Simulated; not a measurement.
# LaSi3Pt: elastic constants, part 2 of 4

Aim: for LaSi3Pt, find the equilibrium cell, relax to small forces and stress and get the elastic tensor.

DFT r2SCAN, scalar-relativistic, plane waves, PAW.

## 3. Relaxing cell and atoms

Contents of input.yaml:

```yaml
crystal:
  lattice:
    - [-2.1737, 2.1737, 4.8184]
    - [2.1737, -2.1737, 4.8184]
    - [2.1737, 2.1737, -4.8184]
  atoms:
    - { symbol: La, position: [0.60046875, 0.60046875, 0.0] }
    - { symbol: Si, position: [0.86429234, 0.36429234, 0.5] }
    - { symbol: Si, position: [0.36429234, 0.86429234, 0.5] }
    - { symbol: Si, position: [0.00028791, 0.00028791, 0.0] }
    - { symbol: Pt, position: [0.25075665, 0.25075665, 0.0] }
basis:
  ecutwfc: 500
kpoints:
  mp_grid: { grid: [12, 12, 12] }
hamiltonian:
  xc: r2scan
scf:
  occupations: { method: gaussian, width: 0.1 }
output:
  forces: true
  stress: true
  eigenvalues: true
relax:
  adjacent_minimum: "off"
  f_tol: 0.005
  max_steps: 80
  cell: { stress_tol: 0.05 }
```

On the command line:

```console
$ dft run input.yaml --threads 4 --pin off --max-ram 10240MiB --backend cpu --events-out ev --progress --plain --runs-dir out
```

The program printed:

```text
Warning: RAYON_NUM_THREADS=4 ignored (pool sized by the plan → 4); use --threads N
Engine: dft, aarch64-unknown-linux-gnu
Pseudopotentials: kind: paw
Pseudopotential: La, paw, valence charge 11, recommended cutoff 500 eV (meta_gga), La.paw
Pseudopotential: Si, paw, valence charge 4, recommended cutoff 500 eV (meta_gga), Si.paw
Pseudopotential: Pt, paw, valence charge 18, recommended cutoff 500 eV (meta_gga), Pt.paw
Functional definition: r2SCAN
  parameter k0 = 0.174
  parameter k1 = 0.065
  parameter a1 = 4.9479
  exchange = r2scan_x(k0 = k0, k1 = k1, a1 = a1)
  correlation = r2scan_c
Crystal: 5 atoms, lattice volume = 91.067 Å³
Basis set: ecut = 500 eV, 2289 PW (Γ), exchange–correlation on 180×180×180 points (64 copies of the dense FFT grid, shifted against one another)
Bands: 26, of which v1, the nominal top of the filled ones, is band 21 counted from 1 (20 counted from 0)
Symmetry: 8 space group operations
Space group: I4mm (ITA 107), of the structure as read, at distance tolerance 4.5e-5 Å
k-points: 163 of 1728 (time reversal used)
Non-local potential: La, projectors of the file, l = 0: 3, l = 1: 2, l = 2: 2, l = 3: 3
Non-local potential: Si, projectors of the file, l = 0: 2, l = 1: 2, l = 2: 2
Non-local potential: Pt, projectors of the file, l = 0: 3, l = 1: 2, l = 2: 2, l = 3: 1
PAW form: soft (Blöchl's): semilocal exchange-correlation on the pseudo side does not see the compensation charge
PAW frozen core: La, regenerated for the run's functional (the file was generated under x = pbe(κ = 0.804, μ = 0.2195149727645171), c = pbe(β = 0.06672455060314922))
PAW frozen core: Si, regenerated for the run's functional (the file was generated under x = pbe(κ = 0.804, μ = 0.2195149727645171), c = pbe(β = 0.06672455060314922))
PAW frozen core: Pt, regenerated for the run's functional (the file was generated under x = pbe(κ = 0.804, μ = 0.2195149727645171), c = pbe(β = 0.06672455060314922))
PAW one-centre angular grid: La, 974 points (default); XC on 160 Gauss nodes
PAW one-centre angular grid: Si, 302 points (default); XC on 160 Gauss nodes
PAW one-centre angular grid: Pt, 590 points (default); XC on 160 Gauss nodes
Initial density: superposition of atomic densities (neutral atoms: chi_scale 0, normalization atom), corrected by the library's trained network
Initial wavefunctions: pseudopotential atomic-orbital guess
Functional: x = r2scan, c = r2scan; τ floored in thin density (d = 2e-4 eV/Å³)
SCF iter   1: F=—  HF=-20723.021370 eV  |F-HF|=—  |Δ(HF+E_count)|=         —  Δρ=1.26e-2  dr2=3.03e-1  dr2_τ=6.36e-2  ethr=1.77e-3  ⟨swp⟩=5.4  Hψ=19495  notcnv=0
preconditioner: auto → Kerker (q_TF=auto, 2.389 Å⁻¹)  [metal: Δε(μ)=0.005 eV  Ē_g=9.623 eV  σ=0.100 eV  W_gap=0.03  n_scr=14 (ndim 8)  ℏωp=21.7 eV  f_vac=0.000  D(μ)=1.48/eV (n_scr^D=10)]
SCF iter   2: F=—  HF=-20723.077998 eV  |F-HF|=—  |Δ(HF+E_count)|=   5.66e-2  Δρ=5.36e-3  dr2=4.80e-2  dr2_τ=8.10e-3  ethr=7.38e-4  ⟨swp⟩=3.2  Hψ=8150  notcnv=0  defer=189
SCF iter   3: F=—  HF=-20723.074207 eV  |F-HF|=—  |Δ(HF+E_count)|=   3.79e-3  Δρ=2.58e-3  dr2=1.11e-2  dr2_τ=2.79e-4  ethr=1.17e-4  ⟨swp⟩=3.0  Hψ=5596  notcnv=0  defer=189
SCF iter   4: F=—  HF=-20723.073478 eV  |F-HF|=—  |Δ(HF+E_count)|=   7.29e-4  Δρ=6.20e-4  dr2=4.69e-4  dr2_τ=1.95e-5  ethr=2.72e-5  ⟨swp⟩=3.1  Hψ=7343  notcnv=0  defer=189
SCF iter   5: F=—  HF=-20723.073587 eV  |F-HF|=—  |Δ(HF+E_count)|=   1.08e-4  Δρ=1.60e-4  dr2=3.62e-5  dr2_τ=1.32e-6  ethr=1.14e-6  ⟨swp⟩=2.0  Hψ=6601  notcnv=0  defer=189
SCF iter   6: F=—  HF=-20723.073599 eV  |F-HF|=—  |Δ(HF+E_count)|=   1.24e-5  Δρ=4.65e-5  dr2=4.53e-6  dr2_τ=1.37e-7  ethr=8.83e-8  ⟨swp⟩=2.0  Hψ=6838  notcnv=0  defer=188
SCF iter   7: F=—  HF=-20723.073599 eV  |F-HF|=—  |Δ(HF+E_count)|=   2.65e-7  Δρ=1.18e-5  dr2=2.22e-7  dr2_τ=7.56e-9  ethr=1.10e-8  ⟨swp⟩=2.0  Hψ=6577  notcnv=0  defer=188
SCF iter   8: F=-20723.073599 eV  HF=-20723.073599 eV  |F-HF|=5.84e-9  |Δ(HF+E_count)|=   6.69e-8  Δρ=3.37e-6  dr2=1.67e-8  dr2_τ=1.45e-9  ethr=2.44e-10  ⟨swp⟩=10.9  Hψ=20349  notcnv=0
SCF 1 converged in 8 iterations: F = -20723.073599 eV  dr2 = 1.67e-8
relax step   1: F+E_penalty+E_count = -20723.07359896 eV  Δ(F+E_penalty+E_count) = +0.000e0 eV  max|allowed force component| = 2.009e-1 eV/Å  Δτ_max = 0.0000 Å  P = +1.092 GPa  Ω = 91.067 Å³  (8 SCF iters, dr2 threshold 1.00e-7 eV, accepted)
Crystal: 5 atoms, lattice volume = 92.141 Å³
Basis set: ecut = 500 eV, 2345 PW (Γ), exchange–correlation on 180×180×180 points (64 copies of the dense FFT grid, shifted against one another)
Initial density: handed on by an earlier stage of this run
Initial wavefunctions: those handed on with the density
iter 1 solved again at ethr=4.71e-5 eV; its pass at ethr=3.10e-3 eV (dr2=1.93e-2 eV) is discarded
SCF iter   1: F=—  HF=-20723.064967 eV  |F-HF|=—  |Δ(HF+E_count)|=         —  Δρ=2.65e-3  dr2=1.95e-2  dr2_τ=1.49e-2  ethr=4.71e-5  ⟨swp⟩=1.1  Hψ=26393  notcnv=0
preconditioner: auto → Kerker (q_TF=auto, 2.384 Å⁻¹)  [metal: Δε(μ)=0.012 eV  Ē_g=9.313 eV  σ=0.100 eV  W_gap=0.07  n_scr=14 (ndim 8)  ℏωp=21.5 eV  f_vac=0.000  D(μ)=1.50/eV (n_scr^D=10)]
SCF iter   2: F=—  HF=-20723.078853 eV  |F-HF|=—  |Δ(HF+E_count)|=   1.39e-2  Δρ=1.25e-3  dr2=4.30e-3  dr2_τ=3.46e-4  ethr=4.71e-5  ⟨swp⟩=2.0  Hψ=6825  notcnv=0
SCF iter   3: F=—  HF=-20723.078168 eV  |F-HF|=—  |Δ(HF+E_count)|=   6.85e-4  Δρ=5.64e-4  dr2=1.17e-3  dr2_τ=4.64e-5  ethr=1.05e-5  ⟨swp⟩=2.1  Hψ=5564  notcnv=0
SCF iter   4: F=—  HF=-20723.077941 eV  |F-HF|=—  |Δ(HF+E_count)|=   2.26e-4  Δρ=1.79e-4  dr2=3.59e-5  dr2_τ=1.23e-6  ethr=2.85e-6  ⟨swp⟩=2.0  Hψ=6133  notcnv=0
SCF iter   5: F=—  HF=-20723.077956 eV  |F-HF|=—  |Δ(HF+E_count)|=   1.49e-5  Δρ=3.69e-5  dr2=1.52e-6  dr2_τ=1.23e-7  ethr=8.76e-8  ⟨swp⟩=2.0  Hψ=6906  notcnv=0
SCF iter   6: F=-20723.077957 eV  HF=-20723.077957 eV  |F-HF|=3.90e-8  |Δ(HF+E_count)|=   1.05e-6  Δρ=9.02e-6  dr2=8.48e-8  dr2_τ=8.44e-9  ethr=1.22e-9  ⟨swp⟩=7.6  Hψ=21011  notcnv=0
SCF 2 converged in 6 iterations: F = -20723.077957 eV  dr2 = 8.48e-8
relax step   2: F+E_penalty+E_count = -20723.07795737 eV  Δ(F+E_penalty+E_count) = -4.358e-3 eV  max|allowed force component| = 1.205e-1 eV/Å  Δτ_max = 0.0253 Å  P = -0.373 GPa  Ω = 92.141 Å³  energy of the carried Pulay correction = -1.973e-4 eV  (6 SCF iters, dr2 threshold 5.00e-7 eV, accepted)
Crystal: 5 atoms, lattice volume = 91.992 Å³
iter 1 solved again at ethr=5.65e-6 eV; its pass at ethr=3.10e-3 eV (dr2=2.32e-3 eV) is discarded
SCF iter   1: F=—  HF=-20723.073972 eV  |F-HF|=—  |Δ(HF+E_count)|=         —  Δρ=9.94e-4  dr2=2.33e-3  dr2_τ=1.01e-2  ethr=5.65e-6  ⟨swp⟩=2.2  Hψ=24695  notcnv=0
preconditioner: auto → Kerker (q_TF=auto, 2.384 Å⁻¹)  [metal: Δε(μ)=0.026 eV  Ē_g=9.295 eV  σ=0.100 eV  W_gap=0.15  n_scr=14 (ndim 8)  ℏωp=21.6 eV  f_vac=0.000  D(μ)=1.34/eV (n_scr^D=10)]
SCF iter   2: F=—  HF=-20723.079431 eV  |F-HF|=—  |Δ(HF+E_count)|=   5.46e-3  Δρ=5.79e-4  dr2=7.03e-4  dr2_τ=2.61e-5  ethr=5.65e-6  ⟨swp⟩=2.0  Hψ=6958  notcnv=0
SCF iter   3: F=—  HF=-20723.079307 eV  |F-HF|=—  |Δ(HF+E_count)|=   1.24e-4  Δρ=2.23e-4  dr2=1.46e-4  dr2_τ=1.63e-5  ethr=1.72e-6  ⟨swp⟩=2.8  Hψ=6785  notcnv=0
SCF iter   4: F=—  HF=-20723.079290 eV  |F-HF|=—  |Δ(HF+E_count)|=   1.76e-5  Δρ=9.54e-5  dr2=1.07e-5  dr2_τ=3.05e-7  ethr=3.57e-7  ⟨swp⟩=2.4  Hψ=6255  notcnv=0
SCF iter   5: F=—  HF=-20723.079292 eV  |F-HF|=—  |Δ(HF+E_count)|=   2.69e-6  Δρ=2.83e-5  dr2=7.96e-7  dr2_τ=2.09e-7  ethr=2.60e-8  ⟨swp⟩=2.0  Hψ=6723  notcnv=0
SCF iter   6: F=-20723.079293 eV  HF=-20723.079293 eV  |F-HF|=2.17e-8  |Δ(HF+E_count)|=   3.86e-7  Δρ=7.03e-6  dr2=4.49e-8  dr2_τ=2.55e-9  ethr=1.22e-9  ⟨swp⟩=6.4  Hψ=20292  notcnv=0
SCF 3 converged in 6 iterations: F = -20723.079293 eV  dr2 = 4.49e-8
relax step   3: F+E_penalty+E_count = -20723.07929269 eV  Δ(F+E_penalty+E_count) = -1.335e-3 eV  max|allowed force component| = 1.901e-2 eV/Å  Δτ_max = 0.0133 Å  P = -0.105 GPa  Ω = 91.992 Å³  energy of the carried Pulay correction = -1.701e-4 eV  (6 SCF iters, dr2 threshold 5.00e-7 eV, accepted)
Crystal: 5 atoms, lattice volume = 91.894 Å³
iter 1 solved again at ethr=2.05e-7 eV; its pass at ethr=3.10e-3 eV (dr2=8.40e-5 eV) is discarded
SCF iter   1: F=—  HF=-20723.079275 eV  |F-HF|=—  |Δ(HF+E_count)|=         —  Δρ=2.10e-4  dr2=7.86e-5  dr2_τ=2.63e-4  ethr=2.05e-7  ⟨swp⟩=2.6  Hψ=26476  notcnv=0
preconditioner: auto → Kerker (q_TF=auto, 2.385 Å⁻¹)  [metal: Δε(μ)=0.026 eV  Ē_g=9.305 eV  σ=0.100 eV  W_gap=0.15  n_scr=14 (ndim 8)  ℏωp=21.6 eV  f_vac=0.000  D(μ)=1.40/eV (n_scr^D=10)]
SCF iter   2: F=—  HF=-20723.079459 eV  |F-HF|=—  |Δ(HF+E_count)|=   1.84e-4  Δρ=1.11e-4  dr2=1.55e-5  dr2_τ=1.73e-6  ethr=1.92e-7  ⟨swp⟩=2.0  Hψ=7252  notcnv=0
SCF iter   3: F=—  HF=-20723.079459 eV  |F-HF|=—  |Δ(HF+E_count)|=   3.80e-7  Δρ=5.05e-5  dr2=4.31e-6  dr2_τ=2.64e-7  ethr=3.78e-8  ⟨swp⟩=1.8  Hψ=5499  notcnv=0
SCF iter   4: F=—  HF=-20723.079459 eV  |F-HF|=—  |Δ(HF+E_count)|=   6.52e-8  Δρ=1.35e-5  dr2=2.39e-7  dr2_τ=6.69e-9  ethr=1.05e-8  ⟨swp⟩=2.0  Hψ=6168  notcnv=0
SCF iter   5: F=-20723.079459 eV  HF=-20723.079459 eV  |F-HF|=4.29e-9  |Δ(HF+E_count)|=   5.73e-8  Δρ=2.76e-6  dr2=8.15e-9  dr2_τ=1.50e-9  ethr=2.60e-10  ⟨swp⟩=5.4  Hψ=18367  notcnv=0
SCF 4 converged in 5 iterations: F = -20723.079459 eV  dr2 = 8.15e-9
relax step   4: F+E_penalty+E_count = -20723.07945886 eV  Δ(F+E_penalty+E_count) = -1.662e-4 eV  max|allowed force component| = 6.452e-3 eV/Å  Δτ_max = 0.0010 Å  P = +0.017 GPa  Ω = 91.894 Å³  energy of the carried Pulay correction = -1.521e-4 eV  (5 SCF iters, dr2 threshold 1.07e-7 eV, accepted)
Crystal: 5 atoms, lattice volume = 91.906 Å³
iter 1 solved again at ethr=2.70e-9 eV; its pass at ethr=3.10e-3 eV (dr2=1.11e-6 eV) is discarded
SCF iter   1: F=—  HF=-20723.079456 eV  |F-HF|=—  |Δ(HF+E_count)|=         —  Δρ=2.65e-5  dr2=1.22e-6  dr2_τ=5.64e-6  ethr=2.70e-9  ⟨swp⟩=2.0  Hψ=25907  notcnv=0
preconditioner: auto → Kerker (q_TF=auto, 2.385 Å⁻¹)  [metal: Δε(μ)=0.025 eV  Ē_g=9.306 eV  σ=0.100 eV  W_gap=0.14  n_scr=14 (ndim 8)  ℏωp=21.6 eV  f_vac=0.000  D(μ)=1.40/eV (n_scr^D=10)]
SCF iter   2: F=—  HF=-20723.079459 eV  |F-HF|=—  |Δ(HF+E_count)|=   2.70e-6  Δρ=1.12e-5  dr2=1.02e-7  dr2_τ=4.40e-8  ethr=2.70e-9  ⟨swp⟩=2.0  Hψ=7416  notcnv=0
SCF iter   3: F=—  HF=-20723.079459 eV  |F-HF|=—  |Δ(HF+E_count)|=   4.69e-9  Δρ=5.94e-6  dr2=3.42e-8  dr2_τ=1.80e-9  ethr=2.50e-10  ⟨swp⟩=1.0  Hψ=4247  notcnv=0
SCF iter   4: F=-20723.079459 eV  HF=-20723.079459 eV  |F-HF|=7.28e-12  |Δ(HF+E_count)|=  9.02e-10  Δρ=8.42e-7  dr2=6.53e-10  dr2_τ=7.04e-11  ethr=6.35e-12  ⟨swp⟩=3.1  Hψ=17645  notcnv=0
SCF 5 converged in 4 iterations: F = -20723.079459 eV  dr2 = 6.53e-10
relax step   5: F+E_penalty+E_count = -20723.07945907 eV  Δ(F+E_penalty+E_count) = -2.155e-7 eV  max|allowed force component| = 1.396e-3 eV/Å  Δτ_max = 0.0003 Å  P = -0.001 GPa  Ω = 91.906 Å³  energy of the carried Pulay correction = -1.544e-4 eV  (4 SCF iters, dr2 threshold 2.60e-9 eV, accepted)
Initial wavefunctions: pseudopotential atomic-orbital guess (no wavefunctions were taken with the density)
iter 1 solved again at ethr=9.37e-8 eV; its pass at ethr=3.10e-3 eV (dr2=3.84e-5 eV) is discarded
SCF iter   1: F=—  HF=-20723.079508 eV  |F-HF|=—  |Δ(HF+E_count)|=         —  Δρ=7.36e-5  dr2=1.05e-7  dr2_τ=1.96e-7  ethr=9.37e-8  ⟨swp⟩=4.0  Hψ=32406  notcnv=0
preconditioner: auto → Kerker (q_TF=auto, 2.385 Å⁻¹)  [metal: Δε(μ)=0.025 eV  Ē_g=9.305 eV  σ=0.100 eV  W_gap=0.14  n_scr=14 (ndim 8)  ℏωp=21.6 eV  f_vac=0.000  D(μ)=1.40/eV (n_scr^D=10)]
SCF iter   2: F=—  HF=-20723.079600 eV  |F-HF|=—  |Δ(HF+E_count)|=   9.19e-5  Δρ=3.72e-5  dr2=2.66e-8  dr2_τ=2.73e-7  ethr=2.55e-10  ⟨swp⟩=2.1  Hψ=7603  notcnv=0
SCF iter   3: F=—  HF=-20723.079612 eV  |F-HF|=—  |Δ(HF+E_count)|=   1.20e-5  Δρ=8.86e-7  dr2=5.38e-10  dr2_τ=1.79e-10  ethr=6.49e-11  ⟨swp⟩=2.0  Hψ=6948  notcnv=0
SCF iter   4: F=—  HF=-20723.079612 eV  |F-HF|=—  |Δ(HF+E_count)|=   2.03e-9  Δρ=4.05e-7  dr2=1.78e-10  dr2_τ=8.35e-12  ethr=1.00e-12  ⟨swp⟩=5.8  Hψ=17143  notcnv=0
SCF iter   5: F=-20723.079612 eV  HF=-20723.079612 eV  |F-HF|=0.00e0  |Δ(HF+E_count)|=  1.96e-10  Δρ=1.25e-7  dr2=1.56e-11  dr2_τ=3.67e-12  ethr=1.00e-12  ⟨swp⟩=3.0  Hψ=17684  notcnv=0
SCF 6 converged in 5 iterations: F = -20723.079612 eV  dr2 = 1.56e-11
relax step   6: F+E_penalty+E_count = -20723.07961217 eV  Δ(F+E_penalty+E_count) = -1.531e-4 eV  max|allowed force component| = 1.376e-3 eV/Å  Δτ_max = 0.0000 Å  P = -0.001 GPa  Ω = 91.906 Å³  stress off target by 1.78e-3 GPa  SCF on the basis re-selected at this cell (its energy is not comparable with the rows above)  (5 SCF iters)
basis re-selected at this cell: Δ(F+E_penalty+E_count) = -1.531e-4 eV, ΔP = -0.000 GPa vs the last step (what re-selecting the basis moved, of the pressure what is left beyond the Pulay correction that the steps carried, after the strain that the cell walked since its last selection, with what the two solves' SCF thresholds leave and, on support functions, any second-order correction that the steps lacked; it is no measure of the basis error at this ecutwfc). This SCF's stress stands 1.78e-3 GPa from its target on what of the cell is left free (relax.cell.stress_tol is 5.00e-2 GPa) and its largest allowed force component is 1.38e-3 eV/Å (relax.f_tol is 5.00e-3 eV/Å): within both
SCF converged after 5 iterations
Free energy (F): -20723.079612 eV
Harris-Foulkes:  -20723.079612 eV  (|F-HF|=0.00e0)
Internal energy: -20723.072636 eV  (E = F + TS)
E sigma→0 (E₀):  -20723.076124 eV
Entropy (-TS):   -0.006977 eV (-1.395 meV/atom)
Fermi energy:    13.517494 eV
--- Per-component energies (eV) ---
  E_band       = -280.927688
  E_kinetic    = 955.943817
  E_local      = -3004.520626  (includes V_loc(G=0)·N_el)
  E_nonlocal   = 366.416024
  E_hartree    = 1193.678622
  E_xc         = -541.501745
  E_vxc        = -655.084202  (∫ρ·V_xc dr)
  E_paw        = -16475.289676  (= ΣΔE_a)
  E_vpaw       = -367.606241  (= ΣTr[D̂ρ^β])
  E_aug_tail   = 0.000154  (compensation charges beyond the density's cutoff)
  E_vtau       = 36.565984  (kinetic-family band-sum trace: ∫τ·v_τ [+ j·A + Jᵃ·Aᵃ] dr)
  E_ewald      = -3217.406926
  E_core_change = -0.392281  (= ΣΔE_core)
  E_smearing   = -0.006977  (= −TS)
  E_closure    = 0.000000  (closes the sum)
  Σ components = -20723.079612   (vs F -20723.079612, Δ=0.00e0)
--- Forces (eV/Å), atoms counted from 1 ---
  atom   1  La     0.00000000     0.00000000     0.00012524
  atom   2  Si    -0.00000000    -0.00000000     0.00006891
  atom   3  Si     0.00000000     0.00000000     0.00006891
  atom   4  Si    -0.00000000     0.00000000    -0.00137581
  atom   5  Pt     0.00000000     0.00000000     0.00111538
  max |Σ_I F_I| component: 2.63e-6 eV/Å
--- Stress (GPa, compression-positive) ---
       -0.001781       0.000000      -0.000000
        0.000000      -0.001781       0.000000
       -0.000000      -0.000000      -0.000850
  P = ⅓ Tr σ = -0.0015 GPa (-0.015 kbar)
--- Band table (eV; the first three rows and the last of 163) ---
  k-point 0: bands = ["-88.0727", "-41.6828", "-41.6809", "-41.6809", "-20.3959", "-3.9336", "-3.6777", "-3.6777", "0.7873", "5.9295", "6.2765", "7.2904", "7.2904", "8.8625", "8.9394", "9.5861", "9.7895", "10.7031", "10.7031", "13.2199", "13.2199", "14.1245", "14.4106", "15.6184", "15.7320", "15.7320"]
  k-point 1: bands = ["-88.0727", "-41.6827", "-41.6810", "-41.6810", "-20.3940", "-3.9289", "-3.7088", "-3.6939", "0.9274", "5.7185", "6.2211", "7.1887", "7.3667", "8.8877", "9.0099", "9.6935", "9.7305", "10.9039", "10.9366", "12.4357", "12.8892", "14.2844", "14.7735", "15.6867", "15.7130", "15.7169"]
  k-point 2: bands = ["-88.0726", "-41.6827", "-41.6812", "-41.6812", "-20.3888", "-3.9184", "-3.7807", "-3.7379", "1.3157", "5.2677", "6.0340", "7.1273", "7.5611", "8.7094", "9.0731", "9.6155", "9.9077", "10.9455", "11.3852", "11.7880", "12.5985", "14.4742", "15.3053", "15.5856", "15.6708", "15.7104"]
  k-point 162: bands = ["-88.0727", "-41.6828", "-41.6809", "-41.6809", "-20.3929", "-4.1434", "-3.6866", "-3.6866", "1.8650", "4.6754", "5.6492", "7.7022", "7.7022", "7.8541", "8.9978", "9.9921", "9.9921", "10.4618", "12.4808", "14.0300", "14.0300", "15.0141", "15.2262", "15.3657", "15.4325", "15.7693"]
--- Relaxed structure (5 steps of the walk, 5 accepted, 1 SCFs on fresh bases) ---
  F+E_penalty+E_count = -20723.07961217 eV   max|allowed force component| = 1.376e-3 eV/Å   (the final SCF, on the basis selected at the relaxed cell)
  cell:  # Å, volume = 91.9063 Å³
    - [-2.1823013661631756, 2.1823013661631756, 4.824541548947543]
    - [2.1823013661631756, -2.1823013661631756, 4.824541548947543]
    - [2.1823013661631756, 2.1823013661631756, -4.824541548947543]
  atoms:
    - { symbol: La, position: [0.6018082777513931, 0.6018082777513931, 1.343769374688805e-18] }
    - { symbol: Si, position: [0.8635011158673845, 0.36350111586738454, 0.5] }
    - { symbol: Si, position: [0.36350111586738454, 0.8635011158673845, 0.5] }
    - { symbol: Si, position: [-0.000791397952396839, -0.0007913979523968395, -4.658413982254111e-19] }
    - { symbol: Pt, position: [0.25207887846623456, 0.25207887846623456, 8.90669550502776e-19] }
```

Run time: 2.2 min. Hardware: 4 threads of Arm Neoverse V2, shared host; peak memory 1 GiB.

Relaxation path:

```csv
step,energy from step 1 (eV/cell),largest force component (eV/Å),pressure (GPa),volume (Å³)
1,0.0000,0.2009,1.09,91.07
2,-0.0044,0.1205,-0.37,92.14
3,-0.0057,0.0190,-0.11,91.99
4,-0.0059,0.0065,0.02,91.89
5,-0.0059,0.0014,0.00,91.91
6,-0.0060,0.0014,0.00,91.91
```

Step 1 is the start. Step 6 repeats the geometry before it on a plane-wave basis chosen anew for that cell, so its energy need not be comparable with the rows above.

Lengths and angles in the start's conventional setting:

|  | before | after | change |
| --- | --- | --- | --- |
| a (Å) | 4.347 | 4.365 | +0.4 % |
| b (Å) | 4.347 | 4.365 | +0.4 % |
| c (Å) | 9.637 | 9.649 | +0.1 % |
| volume (Å³/atom) | 18.21 | 18.38 | +0.9 % |
| shortest distance (Å) | 2.414 | 2.433 | +0.8 % |
| space group (0.01 Å) | I4mm | I4mm | same |

The run keeps the 8 symmetry operations of the start, so it could not have lowered the symmetry.

(Part 2 of 4 ends here.)
